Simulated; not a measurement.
# LuBr3: one candidate of a structure search, part 3 of 4

Aim: relax a trial structure of LuBr3 and see where it ends.

DFT PBE, scalar-relativistic, plane waves, PAW. Earlier steps stand in the parts before.

## 4. Full relaxation

The end of the coarse run is made exact in the group found at a tolerance of 0.06 Å and reduced to its primitive cell.

The input, input.yaml:

```yaml
crystal:
  lattice:
    - [5.2296236051, 0.0, 0.0]
    - [-2.6148118025, 4.5289868942, 0.0]
    - [0.0, 0.0, 7.6013285067]
  atoms:
    - { symbol: Lu, position: [0.0, 0.0, 0.7531057357] }
    - { symbol: Br, position: [0.3333333333, 0.6666666667, 0.8070774543] }
    - { symbol: Br, position: [0.6666666667, 0.3333333333, 0.8070774543] }
    - { symbol: Br, position: [0.0, 0.0, 0.4210284357] }
basis:
  ecutwfc: 420
kpoints:
  mp_grid: { grid: [6, 6, 4] }
hamiltonian:
  xc: pbe
scf:
  occupations: { method: gaussian, width: 0.02 }
output:
  forces: true
  stress: true
  eigenvalues: true
  write_density: true
  write_potential: true
  elf: true
  volumetric_format: npy
relax:
  adjacent_minimum: "off"
  f_tol: 0.01
  max_steps: 80
  cell: { stress_tol: 0.05 }
```

On the command line:

```console
$ dft run input.yaml --threads 1 --pin off --max-ram 2560MiB --backend cpu --events-out ev --progress --plain --runs-dir out
```

Output:

```text
Warning: RAYON_NUM_THREADS=1 ignored (pool sized by the plan → 1); use --threads N
Engine: dft, aarch64-unknown-linux-gnu
Pseudopotentials: kind: paw
Pseudopotential: Lu, paw, valence charge 25, recommended cutoff 420 eV (normal), Lu.paw
Pseudopotential: Br, paw, valence charge 7, recommended cutoff 420 eV (normal), Br.paw
Functional definition: PBE
  parameter kappa = 0.804
  parameter beta = 0.06672455060314922
  exchange = pbe_x(kappa = kappa, mu = beta*pi^2/3)
  correlation = pbe_c(beta = beta)
Crystal: 4 atoms, lattice volume = 180.037 Å³
Basis set: ecut = 420 eV, 3523 PW (Γ), exchange–correlation on 72×72×108 points (8 copies of the dense FFT grid, shifted against one another)
Bands: 28, of which v1, the nominal top of the filled ones, is band 23 counted from 1 (22 counted from 0)
Symmetry: 12 space group operations
Space group: P6mm (ITA 183), of the structure as read, at distance tolerance 5.6e-5 Å
k-points: 21 of 144 (time reversal used)
Non-local potential: Lu, projectors of the file, l = 0: 3, l = 1: 2, l = 2: 2, l = 3: 3
Non-local potential: Br, projectors of the file, l = 0: 2, l = 1: 2, l = 2: 2
PAW form: soft (Blöchl's): semilocal exchange-correlation on the pseudo side does not see the compensation charge
PAW one-centre angular grid: Lu, 590 points (default); XC on 64 Gauss nodes
PAW one-centre angular grid: Br, 110 points (default); XC on 64 Gauss nodes
Initial density: superposition of atomic densities (neutral atoms: chi_scale 0, normalization atom), corrected by the library's trained network
Initial wavefunctions: pseudopotential atomic-orbital guess
Functional: x = pbe(κ = 0.804, μ = 0.2195149727645171), c = pbe(β = 0.06672455060314922)
SCF iter   1: F=—  HF=-23087.580430 eV  |F-HF|=—  |Δ(HF+E_count)|=         —  Δρ=2.44e-3  dr2=3.55e-2  ethr=1.77e-3  ⟨swp⟩=8.3  Hψ=2802  notcnv=0
preconditioner: auto → Resta (q_TF=auto, 2.173 Å⁻¹)  ε∞=4.5  [insulator: Δε(μ)=2.464 eV  Ē_g=9.142 eV  σ=0.020 eV  W_gap=1.00  n_scr=34 (ndim 8)  ℏωp=17.1 eV  f_vac=0.349  D(μ)=0.00/eV (n_scr^D=0)  ε∞_Penn≈4.5]
SCF iter   2: F=—  HF=-23087.572447 eV  |F-HF|=—  |Δ(HF+E_count)|=   7.98e-3  Δρ=1.10e-3  dr2=8.47e-3  ethr=7.72e-5  ⟨swp⟩=2.0  Hψ=1210  notcnv=0  defer=21
SCF iter   3: F=—  HF=-23087.569855 eV  |F-HF|=—  |Δ(HF+E_count)|=   2.59e-3  Δρ=4.68e-4  dr2=1.27e-3  ethr=1.84e-5  ⟨swp⟩=2.0  Hψ=987  notcnv=0  defer=21
SCF iter   4: F=—  HF=-23087.569422 eV  |F-HF|=—  |Δ(HF+E_count)|=   4.32e-4  Δρ=3.96e-4  dr2=5.26e-4  ethr=2.77e-6  ⟨swp⟩=2.0  Hψ=1134  notcnv=0  defer=21
SCF iter   5: F=—  HF=-23087.569099 eV  |F-HF|=—  |Δ(HF+E_count)|=   3.23e-4  Δρ=1.30e-4  dr2=9.86e-5  ethr=1.14e-6  ⟨swp⟩=2.4  Hψ=1065  notcnv=0  defer=21
SCF iter   6: F=—  HF=-23087.569282 eV  |F-HF|=—  |Δ(HF+E_count)|=   1.83e-4  Δρ=4.01e-5  dr2=7.57e-6  ethr=2.14e-7  ⟨swp⟩=2.0  Hψ=728  notcnv=0  defer=21
SCF iter   7: F=—  HF=-23087.569284 eV  |F-HF|=—  |Δ(HF+E_count)|=   1.90e-6  Δρ=9.72e-6  dr2=3.89e-7  ethr=1.65e-8  ⟨swp⟩=2.0  Hψ=988  notcnv=0  defer=21
SCF iter   8: F=-23087.569284 eV  HF=-23087.569284 eV  |F-HF|=2.53e-8  |Δ(HF+E_count)|=   2.25e-7  Δρ=3.05e-6  dr2=4.29e-8  ethr=2.17e-10  ⟨swp⟩=15.2  Hψ=5159  notcnv=0
SCF 1 converged in 8 iterations: F = -23087.569284 eV  dr2 = 4.29e-8
  Residual-converged pass: ⟨swp⟩=1.0  Hψ=672  notcnv=0  max |occ|·‖R‖ = 7.0e-9 eV (tolerance 1.0e-8 eV)  dr2=4.29e-8  dr2_onsite=4.15e-8  max |Δocc| = 0.0e0
relax step   1: F+E_penalty+E_count = -23087.56928380 eV  Δ(F+E_penalty+E_count) = +0.000e0 eV  max|allowed force component| = 3.050e-2 eV/Å  Δτ_max = 0.0000 Å  P = -0.087 GPa  Ω = 180.037 Å³  (8 SCF iters, dr2 threshold 1.00e-7 eV, accepted)
Crystal: 4 atoms, lattice volume = 178.853 Å³
Basis set: ecut = 420 eV, 3547 PW (Γ), exchange–correlation on 72×72×108 points (8 copies of the dense FFT grid, shifted against one another)
Initial density: handed on by an earlier stage of this run
Initial wavefunctions: those handed on with the density
iter 1 solved again at ethr=8.24e-5 eV; its pass at ethr=3.10e-3 eV (dr2=3.79e-2 eV) is discarded
SCF iter   1: F=—  HF=-23087.581301 eV  |F-HF|=—  |Δ(HF+E_count)|=         —  Δρ=4.54e-3  dr2=3.73e-2  ethr=8.24e-5  ⟨swp⟩=2.0  Hψ=3447  notcnv=0
preconditioner: auto → Resta (q_TF=auto, 2.176 Å⁻¹)  ε∞=4.5  [insulator: Δε(μ)=2.465 eV  Ē_g=9.096 eV  σ=0.020 eV  W_gap=1.00  n_scr=34 (ndim 8)  ℏωp=17.1 eV  f_vac=0.345  D(μ)=0.00/eV (n_scr^D=0)  ε∞_Penn≈4.5]
SCF iter   2: F=—  HF=-23087.571641 eV  |F-HF|=—  |Δ(HF+E_count)|=   9.66e-3  Δρ=1.42e-3  dr2=2.62e-3  ethr=8.11e-5  ⟨swp⟩=3.3  Hψ=1266  notcnv=0
SCF iter   3: F=—  HF=-23087.571571 eV  |F-HF|=—  |Δ(HF+E_count)|=   7.02e-5  Δρ=8.13e-4  dr2=3.87e-4  ethr=5.70e-6  ⟨swp⟩=3.0  Hψ=1259  notcnv=0
SCF iter   4: F=—  HF=-23087.572134 eV  |F-HF|=—  |Δ(HF+E_count)|=   5.63e-4  Δρ=4.53e-4  dr2=2.68e-4  ethr=8.42e-7  ⟨swp⟩=2.9  Hψ=1226  notcnv=0
SCF iter   5: F=—  HF=-23087.571906 eV  |F-HF|=—  |Δ(HF+E_count)|=   2.28e-4  Δρ=6.09e-5  dr2=1.34e-5  ethr=5.83e-7  ⟨swp⟩=2.0  Hψ=1161  notcnv=0
SCF iter   6: F=—  HF=-23087.571933 eV  |F-HF|=—  |Δ(HF+E_count)|=   2.66e-5  Δρ=1.84e-5  dr2=1.58e-6  ethr=2.90e-8  ⟨swp⟩=2.0  Hψ=1059  notcnv=0
SCF iter   7: F=-23087.571934 eV  HF=-23087.571934 eV  |F-HF|=1.56e-8  |Δ(HF+E_count)|=   8.10e-7  Δρ=6.66e-6  dr2=1.07e-7  ethr=7.97e-10  ⟨swp⟩=14.0  Hψ=5760  notcnv=0
SCF 2 converged in 7 iterations: F = -23087.571934 eV  dr2 = 1.07e-7
relax step   2: F+E_penalty+E_count = -23087.57193379 eV  Δ(F+E_penalty+E_count) = -2.650e-3 eV  max|allowed force component| = 5.235e-2 eV/Å  Δτ_max = 0.0396 Å  P = -0.059 GPa  Ω = 178.853 Å³  energy of the carried Pulay correction = +1.177e-4 eV  (7 SCF iters, dr2 threshold 3.67e-7 eV, accepted)
Crystal: 4 atoms, lattice volume = 176.974 Å³
Basis set: ecut = 420 eV, 3463 PW (Γ), exchange–correlation on 72×72×108 points (8 copies of the dense FFT grid, shifted against one another)
iter 1 solved again at ethr=4.80e-6 eV; its pass at ethr=3.10e-3 eV (dr2=2.21e-3 eV) is discarded
SCF iter   1: F=—  HF=-23087.577836 eV  |F-HF|=—  |Δ(HF+E_count)|=         —  Δρ=9.05e-4  dr2=2.21e-3  ethr=4.80e-6  ⟨swp⟩=2.4  Hψ=4062  notcnv=0
preconditioner: auto → Resta (q_TF=auto, 2.180 Å⁻¹)  ε∞=4.5  [insulator: Δε(μ)=2.487 eV  Ē_g=9.134 eV  σ=0.020 eV  W_gap=1.00  n_scr=22 (ndim 8)  ℏωp=17.2 eV  f_vac=0.339  D(μ)=0.00/eV (n_scr^D=0)  ε∞_Penn≈4.5]
SCF iter   2: F=—  HF=-23087.577381 eV  |F-HF|=—  |Δ(HF+E_count)|=   4.55e-4  Δρ=4.15e-4  dr2=3.66e-4  ethr=4.80e-6  ⟨swp⟩=3.6  Hψ=1138  notcnv=0
SCF iter   3: F=—  HF=-23087.577362 eV  |F-HF|=—  |Δ(HF+E_count)|=   1.95e-5  Δρ=1.64e-4  dr2=5.76e-5  ethr=7.95e-7  ⟨swp⟩=2.0  Hψ=987  notcnv=0
SCF iter   4: F=—  HF=-23087.577509 eV  |F-HF|=—  |Δ(HF+E_count)|=   1.47e-4  Δρ=8.75e-5  dr2=1.85e-5  ethr=1.25e-7  ⟨swp⟩=2.4  Hψ=1115  notcnv=0
SCF iter   5: F=—  HF=-23087.577511 eV  |F-HF|=—  |Δ(HF+E_count)|=   2.69e-6  Δρ=2.24e-5  dr2=2.37e-6  ethr=4.02e-8  ⟨swp⟩=2.0  Hψ=908  notcnv=0
SCF iter   6: F=—  HF=-23087.577512 eV  |F-HF|=—  |Δ(HF+E_count)|=   6.20e-7  Δρ=6.67e-6  dr2=1.85e-7  ethr=5.15e-9  ⟨swp⟩=2.0  Hψ=1019  notcnv=0
SCF iter   7: F=-23087.577512 eV  HF=-23087.577512 eV  |F-HF|=1.22e-9  |Δ(HF+E_count)|=   4.32e-8  Δρ=2.04e-6  dr2=1.58e-8  ethr=3.72e-10  ⟨swp⟩=13.9  Hψ=5784  notcnv=0
SCF 3 converged in 7 iterations: F = -23087.577512 eV  dr2 = 1.58e-8
relax step   3: F+E_penalty+E_count = -23087.57751197 eV  Δ(F+E_penalty+E_count) = -5.578e-3 eV  max|allowed force component| = 4.035e-2 eV/Å  Δτ_max = 0.0313 Å  P = -0.102 GPa  Ω = 176.974 Å³  energy of the carried Pulay correction = +3.063e-4 eV  (7 SCF iters, dr2 threshold 1.71e-7 eV, accepted)
[... from here on, the SCF cycles and remarks between the steps are left out ...]
relax step   4: F+E_penalty+E_count = -23087.60301205 eV  Δ(F+E_penalty+E_count) = -2.550e-2 eV  max|allowed force component| = 1.461e-1 eV/Å  Δτ_max = 0.1159 Å  P = -0.107 GPa  Ω = 168.057 Å³  energy of the carried Pulay correction = +1.229e-3 eV  (8 SCF iters, dr2 threshold 1.56e-7 eV, accepted)
relax step   5: F+E_penalty+E_count = -23087.64117029 eV  Δ(F+E_penalty+E_count) = -3.816e-2 eV  max|allowed force component| = 3.313e-1 eV/Å  Δτ_max = 0.1105 Å  P = -0.058 GPa  Ω = 159.239 Å³  energy of the carried Pulay correction = +2.189e-3 eV  (8 SCF iters, dr2 threshold 4.00e-7 eV, accepted)
relax step   6: F+E_penalty+E_count = -23087.71038755 eV  Δ(F+E_penalty+E_count) = -6.922e-2 eV  max|allowed force component| = 4.848e-1 eV/Å  Δτ_max = 0.1246 Å  P = -0.098 GPa  Ω = 150.430 Å³  energy of the carried Pulay correction = +3.200e-3 eV  (8 SCF iters, dr2 threshold 4.00e-7 eV, accepted)
relax step   7: F+E_penalty+E_count = -23087.83352679 eV  Δ(F+E_penalty+E_count) = -1.231e-1 eV  max|allowed force component| = 6.784e-1 eV/Å  Δτ_max = 0.1416 Å  P = -0.157 GPa  Ω = 141.685 Å³  energy of the carried Pulay correction = +4.258e-3 eV  (8 SCF iters, dr2 threshold 4.00e-7 eV, accepted)
relax step   8: F+E_penalty+E_count = -23088.00644194 eV  Δ(F+E_penalty+E_count) = -1.729e-1 eV  max|allowed force component| = 8.191e-1 eV/Å  Δτ_max = 0.1634 Å  P = +0.177 GPa  Ω = 133.048 Å³  energy of the carried Pulay correction = +5.362e-3 eV  (9 SCF iters, dr2 threshold 4.00e-7 eV, accepted)
relax step   9: F+E_penalty+E_count = -23088.06844871 eV  Δ(F+E_penalty+E_count) = -6.201e-2 eV  max|allowed force component| = 5.603e-1 eV/Å  Δτ_max = 0.1944 Å  P = +0.364 GPa  Ω = 130.470 Å³  energy of the carried Pulay correction = +5.703e-3 eV  (8 SCF iters, dr2 threshold 4.00e-7 eV, accepted)
relax step  10: F+E_penalty+E_count = -23088.09071169 eV  Δ(F+E_penalty+E_count) = -2.226e-2 eV  max|allowed force component| = 2.113e-2 eV/Å  Δτ_max = 0.1014 Å  P = -0.360 GPa  Ω = 132.471 Å³  energy of the carried Pulay correction = +5.438e-3 eV  (8 SCF iters, dr2 threshold 4.00e-7 eV, accepted)
relax step  11: F+E_penalty+E_count = -23087.91604231 eV  Δ(F+E_penalty+E_count) = +1.747e-1 eV  max|allowed force component| = 1.353e0 eV/Å  Δτ_max = 0.1836 Å  P = +2.854 GPa  Ω = 124.504 Å³  energy of the carried Pulay correction = +6.515e-3 eV  (8 SCF iters, dr2 threshold 4.00e-7 eV, rejected (line search))
relax step  12: F+E_penalty+E_count = -23088.09613623 eV  Δ(F+E_penalty+E_count) = -5.425e-3 eV  max|allowed force component| = 2.828e-3 eV/Å  Δτ_max = 0.0124 Å  P = +0.016 GPa  Ω = 131.162 Å³  energy of the carried Pulay correction = +5.611e-3 eV  (12 SCF iters, accepted)
Basis set: ecut = 420 eV, 2569 PW (Γ), exchange–correlation on 72×72×80 points (8 copies of the dense FFT grid, shifted against one another)
Initial wavefunctions: pseudopotential atomic-orbital guess (no wavefunctions were taken with the density)
iter 1 solved again at ethr=1.88e-7 eV; its pass at ethr=3.10e-3 eV (dr2=8.65e-5 eV) is discarded
SCF iter   1: F=—  HF=-23088.094131 eV  |F-HF|=—  |Δ(HF+E_count)|=         —  Δρ=1.01e-4  dr2=1.59e-6  ethr=1.88e-7  ⟨swp⟩=4.1  Hψ=4678  notcnv=0
preconditioner: auto → Resta (q_TF=auto, 2.291 Å⁻¹)  ε∞=5.5  [insulator: Δε(μ)=2.310 eV  Ē_g=9.420 eV  σ=0.020 eV  W_gap=1.00  n_scr=20 (ndim 8)  ℏωp=20.0 eV  f_vac=0.167  D(μ)=0.00/eV (n_scr^D=0)  ε∞_Penn≈5.5]
SCF iter   2: F=—  HF=-23088.094141 eV  |F-HF|=—  |Δ(HF+E_count)|=   1.01e-5  Δρ=6.00e-5  dr2=1.18e-6  ethr=3.45e-9  ⟨swp⟩=2.1  Hψ=1073  notcnv=0
SCF iter   3: F=—  HF=-23088.094145 eV  |F-HF|=—  |Δ(HF+E_count)|=   3.86e-6  Δρ=3.31e-5  dr2=1.84e-7  ethr=2.56e-9  ⟨swp⟩=2.0  Hψ=902  notcnv=0
SCF iter   4: F=—  HF=-23088.094147 eV  |F-HF|=—  |Δ(HF+E_count)|=   1.95e-6  Δρ=1.42e-5  dr2=3.29e-8  ethr=3.99e-10  ⟨swp⟩=2.0  Hψ=1030  notcnv=0
SCF iter   5: F=—  HF=-23088.094148 eV  |F-HF|=—  |Δ(HF+E_count)|=   4.21e-7  Δρ=3.94e-6  dr2=2.61e-9  ethr=7.16e-11  ⟨swp⟩=2.0  Hψ=1070  notcnv=0
SCF iter   6: F=—  HF=-23088.094148 eV  |F-HF|=—  |Δ(HF+E_count)|=   3.26e-8  Δρ=6.63e-7  dr2=8.95e-11  ethr=5.66e-12  ⟨swp⟩=2.0  Hψ=1071  notcnv=0
SCF iter   7: F=-23088.094148 eV  HF=-23088.094148 eV  |F-HF|=3.64e-12  |Δ(HF+E_count)|=  8.66e-10  Δρ=5.94e-8  dr2=1.92e-12  ethr=1.00e-12  ⟨swp⟩=7.2  Hψ=3278  notcnv=0
SCF 13 converged in 7 iterations: F = -23088.094148 eV  dr2 = 1.92e-12
relax step  13: F+E_penalty+E_count = -23088.09414760 eV  Δ(F+E_penalty+E_count) = +1.989e-3 eV  max|allowed force component| = 2.831e-3 eV/Å  Δτ_max = 0.0000 Å  P = +0.006 GPa  Ω = 131.162 Å³  stress off target by 1.77e-2 GPa  SCF on the basis re-selected at this cell (its energy is not comparable with the rows above)  (7 SCF iters)
basis re-selected at this cell: Δ(F+E_penalty+E_count) = +1.989e-3 eV, ΔP = -0.010 GPa vs the last step (what re-selecting the basis moved, of the pressure what is left beyond the Pulay correction that the steps carried, after the strain that the cell walked since its last selection, with what the two solves' SCF thresholds leave and, on support functions, any second-order correction that the steps lacked; it is no measure of the basis error at this ecutwfc). The dense FFT grid was sized anew with the basis: this SCF ran on 36×36×40 points, the steps before it on 36×36×54, so part of this shift can come from that change (see relax.cell in the input reference). This SCF's stress stands 1.77e-2 GPa from its target on what of the cell is left free (relax.cell.stress_tol is 5.00e-2 GPa) and its largest allowed force component is 2.83e-3 eV/Å (relax.f_tol is 1.00e-2 eV/Å): within both
SCF converged after 7 iterations
Free energy (F): -23088.094148 eV
Harris-Foulkes:  -23088.094148 eV  (|F-HF|=3.64e-12)
Internal energy: -23088.094148 eV  (E = F + TS)
E sigma→0 (E₀):  -23088.094148 eV
Fermi energy:    5.830860 eV
--- Per-component energies (eV) ---
  E_band       = -271.961693
  E_kinetic    = 815.103173
  E_local      = -9910.514405  (includes V_loc(G=0)·N_el)
  E_nonlocal   = 787.489668
  E_hartree    = 4141.449032
  E_xc         = -1011.166791
  E_vxc        = -568.274503  (∫ρ·V_xc dr)
  E_paw        = -14112.785995  (= ΣΔE_a)
  E_vpaw       = 321.336164  (= ΣTr[D̂ρ^β])
  E_aug_tail   = 0.000031  (compensation charges beyond the density's cutoff)
  E_ewald      = -3797.668859
  E_smearing   = -0.000000  (= −TS)
  E_closure    = -0.000000  (closes the sum)
  Σ components = -23088.094148   (vs F -23088.094148, Δ=0.00e0)
--- Forces (eV/Å), atoms counted from 1 ---
  atom   1  Lu     0.00000000     0.00000000     0.00077509
  atom   2  Br     0.00000000    -0.00000000    -0.00180284
  atom   3  Br     0.00000000     0.00000000    -0.00180284
  atom   4  Br     0.00000000     0.00000000     0.00283105
  max |Σ_I F_I| component: 4.54e-7 eV/Å
--- Stress (GPa, compression-positive) ---
        0.017667       0.000000       0.000000
        0.000000       0.017667       0.000000
        0.000000       0.000000      -0.016011
  P = ⅓ Tr σ = 0.0064 GPa (0.064 kbar)
--- Band table (eV; the first three rows and the last of 21) ---
  k-point 0: bands = ["-52.0154", "-22.7254", "-22.6027", "-22.6027", "-10.5234", "-9.9158", "-8.7647", "-0.7848", "-0.7233", "-0.7233", "-0.6968", "-0.6968", "-0.6694", "-0.6605", "0.2292", "0.2292", "0.9750", "2.2650", "2.2650", "2.6291", "3.6314", "3.6314", "3.6639", "7.2042", "7.2042", "7.3715", "8.3498", "9.6968"]
  k-point 1: bands = ["-52.0154", "-22.7305", "-22.6026", "-22.6026", "-10.4862", "-9.8539", "-8.7635", "-0.7628", "-0.7185", "-0.7185", "-0.6969", "-0.6969", "-0.6694", "-0.6605", "0.2359", "0.2359", "0.5336", "2.0587", "2.2604", "2.2604", "3.4224", "3.4224", "3.6239", "7.7407", "7.8435", "7.8435", "9.8931", "10.0828"]
  k-point 2: bands = ["-52.0154", "-22.7356", "-22.6025", "-22.6025", "-10.4543", "-9.7828", "-8.7623", "-0.7136", "-0.7136", "-0.7124", "-0.6970", "-0.6970", "-0.6694", "-0.6605", "0.0097", "0.2426", "0.2426", "1.7680", "2.2544", "2.2544", "3.2498", "3.2498", "3.5847", "7.8362", "8.6018", "8.6018", "10.0908", "10.0908"]
  k-point 20: bands = ["-52.0154", "-22.7353", "-22.6081", "-22.6081", "-9.7685", "-9.6464", "-9.6464", "-0.9287", "-0.7116", "-0.7116", "-0.7021", "-0.6983", "-0.6983", "-0.6918", "-0.6332", "0.4974", "1.5299", "1.5299", "2.0428", "2.0428", "3.2475", "3.2475", "4.6760", "8.0369", "8.0369", "8.6911", "8.8121", "8.8121"]
--- Relaxed structure (12 steps of the walk, 11 accepted, 1 SCFs on fresh bases) ---
  F+E_penalty+E_count = -23088.09414760 eV   max|allowed force component| = 2.831e-3 eV/Å   (the final SCF, on the basis selected at the relaxed cell)
  cell:  # Å, volume = 131.1620 Å³
    - [5.266175249277721, -2.9069315701403947e-11, -4.0876656573284163e-35]
    - [-2.633087624613686, 4.56064154666989, -1.5978098888200239e-34]
    - [-5.941477214085385e-35, -3.024752036261651e-34, 5.461183477122036]
  atoms:
    - { symbol: Lu, position: [-2.3042827341252423e-34, -9.296701735852878e-35, 0.8219346588002765] }
    - { symbol: Br, position: [0.33333333333333326, 0.6666666666666665, 0.8222153409997136] }
    - { symbol: Br, position: [0.6666666666666666, 0.3333333333333332, 0.8222153409997136] }
    - { symbol: Br, position: [-4.7276421434458253e-35, 5.697621254312622e-35, 0.3219237392002956] }
```

It took 3.1 min on 1 thread of Arm Neoverse V2, shared host; peak memory 0.49 GiB.

Relaxation path:

```
step  E - E(step 1) (eV/cell)  largest force component (eV/Å)  pressure (GPa)  volume (Å³)
   1                   0.0000                          0.0305           -0.09       180.04
   2                  -0.0026                          0.0523           -0.06       178.85
   3                  -0.0082                          0.0404           -0.10       176.97
   4                  -0.0337                          0.1461           -0.11       168.06
   5                  -0.0719                          0.3313           -0.06       159.24
   6                  -0.1411                          0.4848           -0.10       150.43
   7                  -0.2642                          0.6784           -0.16       141.68
   8                  -0.4372                          0.8192            0.18       133.05
   9                  -0.4992                          0.5603            0.36       130.47
  10                  -0.5214                          0.0211           -0.36       132.47
  11                  -0.3468                          1.3527            2.85       124.50
  12                  -0.5269                          0.0028            0.02       131.16
  13                  -0.5249                          0.0028            0.01       131.16
```

Step 1 is the start. Step 13 repeats the geometry before it on a plane-wave basis chosen anew for that cell, so its energy need not be comparable with the rows above. Step 11 was tried and not accepted.

|  | before | after | change |
| --- | --- | --- | --- |
| a (Å) | 5.230 | 5.266 | +0.7 % |
| b (Å) | 5.230 | 5.266 | +0.7 % |
| c (Å) | 7.601 | 5.461 | -28.2 % |
| volume (Å³/atom) | 45.01 | 32.79 | -27.1 % |
| shortest distance (Å) | 2.524 | 2.731 | +8.2 % |
| space group (0.01 Å) | P6mm | P6/mmm | changed |

Forces and stress were held to the start's 12 operations: a distortion of lower symmetry was not tested.

Density in a lattice plane of the grid's cell (edges 5.27 and 5.27 Å, at 0.822 of the third edge), which holds Lu and Br.

Values in e/Å³, 12 rows by 12 columns:
```
16.26  2.95  0.31  0.16  0.25  0.35  0.35  0.24  0.16  0.29  2.75 15.25
 1.42  0.31  0.21  0.44  0.84  0.98  0.83  0.42  0.19  0.27  1.24  2.75
 0.16  0.16  0.44  1.07  0.86  0.90  1.07  0.43  0.16  0.15  0.27  0.29
 0.12  0.25  0.84  0.86  0.07  0.86  0.84  0.25  0.12  0.16  0.19  0.16
 0.15  0.35  0.98  0.90  0.86  0.98  0.37  0.16  0.25  0.43  0.42  0.24
 0.17  0.35  0.83  1.07  0.84  0.37  0.19  0.37  0.84  1.07  0.83  0.35
 0.15  0.24  0.42  0.43  0.25  0.16  0.37  0.98  0.86  0.90  0.98  0.35
 0.12  0.16  0.19  0.16  0.12  0.25  0.84  0.86  0.07  0.86  0.84  0.25
 0.16  0.29  0.27  0.15  0.16  0.43  1.07  0.90  0.86  1.07  0.44  0.16
 1.42  2.75  1.24  0.27  0.19  0.42  0.83  0.98  0.84  0.44  0.21  0.31
16.26 15.25  2.75  0.29  0.16  0.24  0.35  0.35  0.25  0.16  0.31  2.95
47.34 16.26  1.42  0.16  0.12  0.15  0.17  0.15  0.12  0.16  1.42 16.26
```
Columns run along the first of these edges and rows up along the second, over one cell in 12 and 12 even steps from the bottom left corner. Atoms in the plane (fractional): Lu at (1.00, 1.00), Br at (0.33, 0.67), Br at (0.67, 0.33).

ELF in the same plane.

Ten even steps from ' ' (0.01) to '@' (0.89):
```
@@@@@@**--....::--------------::::  ..--##@@@@@@
@@%%**--..::==**############**++--....==##@@@@@@
##++::..::**%%@@@@@@@@@@@@@@@@##--....==**%%%%%%
::....--**@@@@@@%%****%%@@@@@@##--....::==++++==
  ..--**@@@@@@**::..::**@@@@@@**::    ..........
..::++%%@@@@++      ..**@@@@##==................
..::++%%@@**..      --%%@@##==::..::==++++==--::
..::**%%%%++..    --##%%##--..::==##%%@@%%##++::
..::**%%@@##**++##%%%%**--..::++%%@@@@@@@@%%++::
..::**%%@@@@@@@@@@%%**--..--**%%@@@@@@@@@@%%**::
..::++%%@@@@@@@@%%++::..--**%%%%##++**##@@%%**::
..::++##%%@@%%##==::..--##%%##--    ..++%%%%**::
..::--==++++==::..::==##@@%%--      ..**@@%%++::
..................==##@@@@**..      ++@@@@%%++::
  ..........    ::**@@@@@@**::..::**@@@@@@**--..
::==++++==::....--##@@@@@@%%****%%@@@@@@**--....
##%%%%%%**==....--##@@@@@@@@@@@@@@@@%%**::..::++
@@@@@@@@##==....--++**############**==::..--**%%
@@@@@@@@##--..  ::::--------------::....--**@@@@
%%@@@@@@**::  ......................  ::**@@@@@@
```
Columns run along the first of these edges and rows up along the second, over one cell in 24 and 20 even steps from the bottom left corner. Atoms in the plane (fractional): Lu at (1.00, 1.00), Br at (0.33, 0.67), Br at (0.67, 0.33).

Both are smooth fields of the valence electrons: close to the nuclei they are not physical.

Maxima of ELF outside the ion cores: 0.90 in the shell around Br, 0.9 Å from Br; 0.90 beside Br, off the lines to its neighbours, 0.9 Å from Br.

(Part 3 of 4 ends here.)
